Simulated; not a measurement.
**KSi2Pb2O: a short molecular-dynamics run**

Aim: set KSi2Pb2O (a defect cell, 6 atoms, not relaxed) in motion for 60 steps of 1 fs under a Langevin thermostat and barostat at 900 K and 1 GPa, and see how temperature, energy and positions respond.

Method: DFT PBE, plane waves, PAW, scalar-relativistic, no spin polarisation.

## (1) The system as given

The cell holds 6 atoms (KOPb2Si2): a = 5.658 Å, b = 5.673 Å, c = 7.644 Å, α = 89.39°, β = 89.71°, γ = 60.99°.

Coordinates:

```xyz
6
Lattice="2.8676 4.8774 0.0143 -2.8821 4.8857 0.0300 -0.0212 0.0345 7.6444" Properties=species:S:1:pos:R:3 pbc="T T T"
Si    2.8008    4.9859    2.0252
Si    2.7093    4.7887    5.7137
O    -0.0021    0.2377    3.9696
K     0.0217    3.1641    3.7032
Pb    0.0623    3.2865    7.5504
Pb    0.0741    6.5090    0.1291
```

## (2) The run

The input, input.yaml:

```yaml
crystal:
  lattice:
    - [2.867647, 4.877417, 0.014279]
    - [-2.882056, 4.885736, 0.030033]
    - [-0.021239, 0.034491, 7.644356]
  atoms:
    - { symbol: Si, position: [0.999538, 0.020807, 0.262974] }
    - { symbol: Si, position: [0.963452, 0.013074, 0.745595] }
    - { symbol: O, position: [0.024118, 0.020906, 0.519159] }
    - { symbol: K, position: [0.328753, 0.316017, 0.482579] }
    - { symbol: Pb, position: [0.348458, 0.31785, 0.985815] }
    - { symbol: Pb, position: [0.681256, 0.652057, 0.013058] }
kpoints:
  mp_grid: { grid: [3, 3, 2] }
magnetization:
  spin_polarized: false
scf:
  occupations: { method: gaussian, width: 0.1 }
hamiltonian:
  pseudopotentials: { kind: paw }
  xc: pbe
basis:
  ecutwfc: 420
md:
  timestep: 1.0
  n_steps: 60
  ensemble: npt_langevin
  temperature: 900.0
  initial_velocities: maxwell_boltzmann
  seed: 520752
  pressure: 1.0
```

The run is started by

```sh
$ dft run input.yaml --threads 2 --pin off --max-ram 2560MiB --backend cpu --events-out ev --progress --plain --runs-dir out
```

The log of the run:

```text
Warning: md: disabling space-group detection — thermal motion breaks the input geometry's symmetry, so no spatial operation reduces the k-mesh or symmetrises the density; time reversal is kept, so that k and −k are solved as one point where they differ and the mesh holds both, and exact exchange and, on two spinor components, a DFT+U term hold to it where the run has them: on two components no moment then forms, and a state that bears one, which a typed moment (crystal.atoms[].spin; refused beside efield: under a hybrid functional) reaches, can lie lower, under hf by electronvolts; crystal.symmetry.detect: false (a key that needs symmetry detection or time reversal refuses this as the deck is read) with time_reversal: false beside it drops time reversal too
Warning: RAYON_NUM_THREADS=2 ignored (pool sized by the plan → 2); use --threads N
Engine: dft, x86_64-unknown-linux-gnu
Pseudopotentials: kind: paw
Pseudopotential: Si, paw, valence charge 4, recommended cutoff 420 eV (normal), Si.paw
Pseudopotential: O, paw, valence charge 6, recommended cutoff 420 eV (normal), O.paw
Pseudopotential: K, paw, valence charge 9, recommended cutoff 420 eV (normal), K.paw
Pseudopotential: Pb, paw, valence charge 14, recommended cutoff 420 eV (normal), Pb.paw
Functional definition: PBE
  parameter kappa = 0.804
  parameter beta = 0.06672455060314922
  exchange = pbe_x(kappa = kappa, mu = beta*pi^2/3)
  correlation = pbe_c(beta = beta)
Crystal: 6 atoms, lattice volume = 214.552 Å³
Basis set: ecut = 420 eV (smoothed over ±3.0 %; plane waves to 437.0 eV, density to 1747.9 eV), 4459 PW (Γ), exchange–correlation on 80×80×108 points (8 copies of the dense FFT grid, shifted against one another)
Bands: 32, of which v1, the nominal top of the filled ones, is band 26 counted from 1 (25 counted from 0)
Symmetry: 1 space group operations
k-points: 10 of 18 (time reversal used)
Non-local potential: Si, projectors of the file, l = 0: 2, l = 1: 2, l = 2: 2
Non-local potential: O, projectors of the file, l = 0: 2, l = 1: 2, l = 2: 1
Non-local potential: K, projectors of the file, l = 0: 3, l = 1: 2, l = 2: 2
Non-local potential: Pb, projectors of the file, l = 0: 2, l = 1: 2, l = 2: 2, l = 3: 2
PAW form: soft (Blöchl's): semilocal exchange-correlation on the pseudo side does not see the compensation charge
PAW one-centre angular grid: Si, 110 points (default); XC on 64 Gauss nodes
PAW one-centre angular grid: O, 110 points (default); XC on 64 Gauss nodes
PAW one-centre angular grid: K, 110 points (default); XC on 64 Gauss nodes
PAW one-centre angular grid: Pb, 590 points (default); XC on 64 Gauss nodes
Initial density: superposition of atomic densities (neutral atoms: chi_scale 0, normalization atom), corrected by the library's trained network
Initial wavefunctions: pseudopotential atomic-orbital guess
Functional: x = pbe(κ = 0.804, μ = 0.2195149727645171), c = pbe(β = 0.06672455060314922)
SCF iter   1: F=—  HF=-27187.298401 eV  |F-HF|=—  |Δ(HF+E_count)|=         —  Δρ=3.54e-3  dr2=6.16e-2  ethr=1.77e-3  ⟨swp⟩=8.1  Hψ=1654  notcnv=0
preconditioner: auto → LDOS  [metal: Δε(μ)=0.055 eV  Ē_g=12.815 eV  σ=0.100 eV  W_gap=0.29  n_scr=34 (ndim 8)  ℏωp=17.4 eV  f_vac=0.091  D(μ)=5.05/eV (n_scr^D=22)  β→1.0]
SCF iter   2: F=—  HF=-27187.290257 eV  |F-HF|=—  |Δ(HF+E_count)|=   8.14e-3  Δρ=2.09e-3  dr2=1.05e-2  ethr=1.21e-4  ⟨swp⟩=2.0  Hψ=675  notcnv=0  defer=12
SCF iter   3: F=—  HF=-27187.289621 eV  |F-HF|=—  |Δ(HF+E_count)|=   6.36e-4  Δρ=8.54e-4  dr2=2.79e-3  ethr=2.06e-5  ⟨swp⟩=2.0  Hψ=554  notcnv=0  defer=12
SCF iter   4: F=—  HF=-27187.289297 eV  |F-HF|=—  |Δ(HF+E_count)|=   3.24e-4  Δρ=2.81e-4  dr2=5.18e-4  ethr=5.48e-6  ⟨swp⟩=2.0  Hψ=499  notcnv=0  defer=12
SCF iter   5: F=—  HF=-27187.289229 eV  |F-HF|=—  |Δ(HF+E_count)|=   6.83e-5  Δρ=1.03e-4  dr2=7.99e-5  ethr=1.02e-6  ⟨swp⟩=2.6  Hψ=508  notcnv=0  defer=12
SCF iter   6: F=—  HF=-27187.289293 eV  |F-HF|=—  |Δ(HF+E_count)|=   6.44e-5  Δρ=3.63e-5  dr2=7.06e-6  ethr=1.57e-7  ⟨swp⟩=2.0  Hψ=537  notcnv=0  defer=12
SCF iter   7: F=—  HF=-27187.289300 eV  |F-HF|=—  |Δ(HF+E_count)|=   6.71e-6  Δρ=1.14e-5  dr2=8.80e-7  ethr=1.38e-8  ⟨swp⟩=2.0  Hψ=392  notcnv=0  defer=12
SCF iter   8: F=—  HF=-27187.289379 eV  |F-HF|=—  |Δ(HF+E_count)|=   7.90e-5  Δρ=5.27e-6  dr2=9.91e-8  ethr=1.73e-9  ⟨swp⟩=3.0  Hψ=561  notcnv=0  defer=11
SCF iter   9: F=—  HF=-27187.289379 eV  |F-HF|=—  |Δ(HF+E_count)|=   4.68e-9  Δρ=1.92e-6  dr2=2.07e-8  ethr=1.94e-10  ⟨swp⟩=2.0  Hψ=545  notcnv=0  defer=11
SCF iter  10: F=-27187.289379 eV  HF=-27187.289379 eV  |F-HF|=4.62e-10  |Δ(HF+E_count)|=   1.30e-9  Δρ=7.37e-7  dr2=2.26e-9  ethr=1.18e-11  ⟨swp⟩=4.2  Hψ=1121  notcnv=0
SCF 1 converged in 10 iterations: F = -27187.289379 eV  dr2 = 2.26e-9
md step     0: t =     0.00 fs  T =   750.0 K  F+E_penalty+E_count = -27187.28937874 eV  E_kin = 0.581670 eV  conserved = -27185.78494178 eV  P_inst = -4.2624 GPa  V = 214.5524 Å³  selection 1  (10 SCF iters)
Crystal: 6 atoms, lattice volume = 214.467 Å³
Basis set: ecut = 420 eV (smoothed over ±3.0 %; plane waves to 437.0 eV, density to 1747.9 eV), 4457 PW (Γ), exchange–correlation on 80×80×108 points (8 copies of the dense FFT grid, shifted against one another)
Initial density: handed on by an earlier stage of this run
Initial wavefunctions: those handed on with the density
iter 1 solved again at ethr=1.39e-6 eV; its pass at ethr=3.10e-3 eV (dr2=7.09e-4 eV) is discarded
SCF iter   1: F=—  HF=-27187.285832 eV  |F-HF|=—  |Δ(HF+E_count)|=         —  Δρ=4.80e-4  dr2=8.35e-4  ethr=1.39e-6  ⟨swp⟩=2.9  Hψ=1848  notcnv=0
preconditioner: auto → LDOS  [metal: Δε(μ)=0.038 eV  Ē_g=12.803 eV  σ=0.100 eV  W_gap=0.21  n_scr=34 (ndim 8)  ℏωp=17.4 eV  f_vac=0.097  D(μ)=5.20/eV (n_scr^D=32)  β→1.0]
SCF iter   2: F=—  HF=-27187.285741 eV  |F-HF|=—  |Δ(HF+E_count)|=   9.04e-5  Δρ=3.09e-4  dr2=2.80e-4  ethr=1.39e-6  ⟨swp⟩=2.0  Hψ=469  notcnv=0
SCF iter   3: F=—  HF=-27187.285684 eV  |F-HF|=—  |Δ(HF+E_count)|=   5.77e-5  Δρ=1.03e-4  dr2=8.06e-5  ethr=5.49e-7  ⟨swp⟩=2.0  Hψ=541  notcnv=0
SCF iter   4: F=—  HF=-27187.285750 eV  |F-HF|=—  |Δ(HF+E_count)|=   6.58e-5  Δρ=4.82e-5  dr2=1.44e-5  ethr=1.58e-7  ⟨swp⟩=2.0  Hψ=350  notcnv=0
SCF iter   5: F=—  HF=-27187.285753 eV  |F-HF|=—  |Δ(HF+E_count)|=   3.38e-6  Δρ=1.26e-5  dr2=1.21e-6  ethr=2.82e-8  ⟨swp⟩=1.5  Hψ=351  notcnv=0
SCF iter   6: F=—  HF=-27187.285836 eV  |F-HF|=—  |Δ(HF+E_count)|=   8.31e-5  Δρ=3.74e-6  dr2=5.47e-8  ethr=2.37e-9  ⟨swp⟩=1.7  Hψ=358  notcnv=0
SCF iter   7: F=—  HF=-27187.285836 eV  |F-HF|=—  |Δ(HF+E_count)|=   1.96e-8  Δρ=1.98e-6  dr2=1.46e-8  ethr=1.07e-10  ⟨swp⟩=2.0  Hψ=558  notcnv=0
SCF iter   8: F=-27187.285836 eV  HF=-27187.285836 eV  |F-HF|=4.37e-11  |Δ(HF+E_count)|=  4.18e-10  Δρ=5.07e-7  dr2=7.06e-10  ethr=1.18e-11  ⟨swp⟩=4.8  Hψ=1140  notcnv=0
SCF 2 converged in 8 iterations: F = -27187.285836 eV  dr2 = 7.06e-10
md step     1: t =     1.00 fs  T =   734.6 K  F+E_penalty+E_count = -27187.28583610 eV  E_kin = 0.569710 eV  conserved = -27185.78494824 eV  P_inst = -4.2454 GPa  V = 214.4674 Å³  selection 1  (8 SCF iters)
Crystal: 6 atoms, lattice volume = 214.152 Å³
Basis set: ecut = 420 eV (smoothed over ±3.0 %; plane waves to 437.0 eV, density to 1747.9 eV), 4451 PW (Γ), exchange–correlation on 80×80×108 points (8 copies of the dense FFT grid, shifted against one another)
iter 1 solved again at ethr=9.79e-7 eV; its pass at ethr=3.10e-3 eV (dr2=4.99e-4 eV) is discarded
SCF iter   1: F=—  HF=-27187.290230 eV  |F-HF|=—  |Δ(HF+E_count)|=         —  Δρ=4.13e-4  dr2=6.14e-4  ethr=9.79e-7  ⟨swp⟩=2.8  Hψ=1859  notcnv=0
preconditioner: auto → LDOS  [metal: Δε(μ)=0.030 eV  Ē_g=12.806 eV  σ=0.100 eV  W_gap=0.16  n_scr=34 (ndim 8)  ℏωp=17.4 eV  f_vac=0.097  D(μ)=5.24/eV (n_scr^D=34)  β→1.0]
SCF iter   2: F=—  HF=-27187.290150 eV  |F-HF|=—  |Δ(HF+E_count)|=   7.92e-5  Δρ=2.89e-4  dr2=2.16e-4  ethr=9.79e-7  ⟨swp⟩=2.0  Hψ=578  notcnv=0
SCF iter   3: F=—  HF=-27187.290100 eV  |F-HF|=—  |Δ(HF+E_count)|=   5.07e-5  Δρ=8.07e-5  dr2=4.76e-5  ethr=4.24e-7  ⟨swp⟩=2.0  Hψ=559  notcnv=0
SCF iter   4: F=—  HF=-27187.290172 eV  |F-HF|=—  |Δ(HF+E_count)|=   7.18e-5  Δρ=3.48e-5  dr2=8.31e-6  ethr=9.34e-8  ⟨swp⟩=2.0  Hψ=350  notcnv=0
SCF iter   5: F=—  HF=-27187.290179 eV  |F-HF|=—  |Δ(HF+E_count)|=   7.50e-6  Δρ=1.10e-5  dr2=8.11e-7  ethr=1.63e-8  ⟨swp⟩=1.7  Hψ=381  notcnv=0
SCF iter   6: F=—  HF=-27187.290262 eV  |F-HF|=—  |Δ(HF+E_count)|=   8.32e-5  Δρ=3.51e-6  dr2=5.17e-8  ethr=1.59e-9  ⟨swp⟩=2.3  Hψ=453  notcnv=0
SCF iter   7: F=—  HF=-27187.290262 eV  |F-HF|=—  |Δ(HF+E_count)|=   1.15e-8  Δρ=1.81e-6  dr2=1.29e-8  ethr=1.01e-10  ⟨swp⟩=2.0  Hψ=558  notcnv=0
SCF iter   8: F=-27187.290262 eV  HF=-27187.290262 eV  |F-HF|=8.37e-11  |Δ(HF+E_count)|=  3.53e-10  Δρ=4.79e-7  dr2=6.13e-10  ethr=1.18e-11  ⟨swp⟩=4.8  Hψ=1127  notcnv=0
SCF 3 converged in 8 iterations: F = -27187.290262 eV  dr2 = 6.13e-10
md step     2: t =     2.00 fs  T =   652.4 K  F+E_penalty+E_count = -27187.29026221 eV  E_kin = 0.505944 eV  conserved = -27185.78495491 eV  P_inst = -4.2395 GPa  V = 214.1521 Å³  selection 1  (8 SCF iters)
[... from here on, the SCF cycles and remarks between the steps are left out ...]
md step     3: t =     3.00 fs  T =   633.6 K  F+E_penalty+E_count = -27187.30085332 eV  E_kin = 0.491395 eV  conserved = -27185.78495943 eV  P_inst = -4.1922 GPa  V = 213.6329 Å³  selection 1  (8 SCF iters)
md step     4: t =     4.00 fs  T =   624.9 K  F+E_penalty+E_count = -27187.31235584 eV  E_kin = 0.484619 eV  conserved = -27185.78496526 eV  P_inst = -4.1327 GPa  V = 213.0419 Å³  selection 1  (8 SCF iters)
md step     5: t =     5.00 fs  T =   617.0 K  F+E_penalty+E_count = -27187.32485489 eV  E_kin = 0.478504 eV  conserved = -27185.78498019 eV  P_inst = -4.0685 GPa  V = 212.4050 Å³  selection 1  (6 SCF iters)
md step     6: t =     6.00 fs  T =   674.0 K  F+E_penalty+E_count = -27187.34161531 eV  E_kin = 0.522704 eV  conserved = -27185.78502505 eV  P_inst = -3.9674 GPa  V = 211.6541 Å³  selection 1  (6 SCF iters)
md step     7: t =     7.00 fs  T =   625.5 K  F+E_penalty+E_count = -27187.36214763 eV  E_kin = 0.485133 eV  conserved = -27185.78501490 eV  P_inst = -3.8971 GPa  V = 210.7708 Å³  selection 1  (6 SCF iters)
md step     8: t =     8.00 fs  T =   669.1 K  F+E_penalty+E_count = -27187.38490025 eV  E_kin = 0.518966 eV  conserved = -27185.78502382 eV  P_inst = -3.7860 GPa  V = 209.8240 Å³  selection 1  (6 SCF iters)
md step     9: t =     9.00 fs  T =   619.0 K  F+E_penalty+E_count = -27187.40945996 eV  E_kin = 0.480100 eV  conserved = -27185.78504488 eV  P_inst = -3.7020 GPa  V = 208.8628 Å³  selection 1  (6 SCF iters)
md step    10: t =    10.00 fs  T =   563.7 K  F+E_penalty+E_count = -27187.43560039 eV  E_kin = 0.437216 eV  conserved = -27185.78504912 eV  P_inst = -3.6073 GPa  V = 207.8528 Å³  selection 1  (8 SCF iters)
md step    11: t =    11.00 fs  T =   636.1 K  F+E_penalty+E_count = -27187.46129995 eV  E_kin = 0.493351 eV  conserved = -27185.78506972 eV  P_inst = -3.4528 GPa  V = 206.7946 Å³  selection 1  (6 SCF iters)
md step    12: t =    12.00 fs  T =   652.9 K  F+E_penalty+E_count = -27187.48458652 eV  E_kin = 0.506396 eV  conserved = -27185.78513094 eV  P_inst = -3.3050 GPa  V = 205.7482 Å³  selection 1  (6 SCF iters)
md step    13: t =    13.00 fs  T =   676.0 K  F+E_penalty+E_count = -27187.50549251 eV  E_kin = 0.524254 eV  conserved = -27185.78511028 eV  P_inst = -3.1449 GPa  V = 204.7191 Å³  selection 1  (6 SCF iters)
```

(Continued in part 2 of 2.)

The run behind this (6 atoms in its input) needed 94 s on 2 threads of AMD EPYC 9R14 (Zen 4), with a peak memory of 0.56 GiB. The host was shared, and the program was a development build.
